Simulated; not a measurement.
# NbCrP: the cost of one run

Program: an electronic-structure code. Level of theory: DFT r²SCAN, scalar-relativistic, plane waves, PAW (the target; the first runs use scalar-relativistic PBE). These are calculated values, not measurements.

### 1 The system as given

Symmetry: Pnma, No. 62, orthorhombic system. The conventional cell has a = 6.288 Å, b = 3.536 Å, c = 7.421 Å, α = 90.00°, β = 90.00°, γ = 90.00°. Nb (site symmetry m) has 5 P at 2.61 to 2.71 Å and 6 Cr at 2.83 to 3.00 Å as nearest neighbours. Around Cr (site symmetry m) lie 4 P at 2.33 to 2.42 Å. P (site symmetry m) has 4 Cr at 2.33 to 2.42 Å and 5 Nb at 2.61 to 2.71 Å as nearest neighbours.

Structure file:

```xyz
12
Lattice="6.2885 0.0000 0.0000 0.0000 3.5361 0.0000 0.0000 0.0000 7.4214" Properties=species:S:1:pos:R:3 pbc="T T T"
Nb    3.3332    0.8840    6.1353
Nb    0.1890    0.8840    4.9968
Nb    6.0995    2.6521    2.4246
Nb    2.9552    2.6521    1.2861
Cr    2.2451    2.6521    4.1723
Cr    0.8991    0.8840    0.4617
Cr    5.3893    2.6521    6.9597
Cr    4.0433    0.8840    3.2490
P     1.6973    0.8840    2.7502
P     4.8415    0.8840    0.9605
P     4.5912    2.6521    4.6712
P     1.4469    2.6521    6.4609
```

The moments start at Cr 2.00 μB.

### 2 Relaxing cell and atoms (PBE, 4×6×4 mesh)

Input file input.yaml:

```yaml
crystal:
  lattice:
    - [6.2884547106, 0.0, 0.0]
    - [0.0, 3.53608222, 0.0]
    - [0.0, 0.0, 7.4213666007]
  atoms:
    - { symbol: Nb, position: [0.53005576, 0.25, 0.82670578] }
    - { symbol: Nb, position: [0.03005576, 0.25, 0.67329422] }
    - { symbol: Nb, position: [0.96994424, 0.75, 0.32670577] }
    - { symbol: Nb, position: [0.46994424, 0.75, 0.17329423] }
    - { symbol: Cr, position: [0.35702156, 0.75, 0.56220662], spin: 2.0 }
    - { symbol: Cr, position: [0.14297844, 0.25, 0.06220662], spin: 2.0 }
    - { symbol: Cr, position: [0.85702156, 0.75, 0.93779338], spin: 2.0 }
    - { symbol: Cr, position: [0.64297844, 0.25, 0.43779338], spin: 2.0 }
    - { symbol: P, position: [0.26990732, 0.25, 0.37058041] }
    - { symbol: P, position: [0.76990732, 0.25, 0.12941959] }
    - { symbol: P, position: [0.73009268, 0.75, 0.62941959] }
    - { symbol: P, position: [0.23009268, 0.75, 0.87058041] }
basis:
  ecutwfc: 420
  ecutrho_ratio: 4
kpoints:
  mp_grid: { grid: [4, 6, 4] }
hamiltonian:
  xc: pbe
scf:
  occupations: { method: gaussian, width: 0.05 }
output:
  forces: true
  stress: true
  eigenvalues: true
  populations: true
magnetization:
  spin_polarized: true
relax:
  f_tol: 0.03
  max_steps: 60
  cell: { stress_tol: 0.3 }
```

Started as:

```console
dft run input.yaml --threads 8 --pin off --max-ram 22528MiB --backend cpu --events-out ev --progress --plain --runs-dir out
```

Q: Estimate wall time and peak memory on 8 threads of Arm Neoverse V1, shared host.

About 56 s, with a peak of 1.4 GiB.
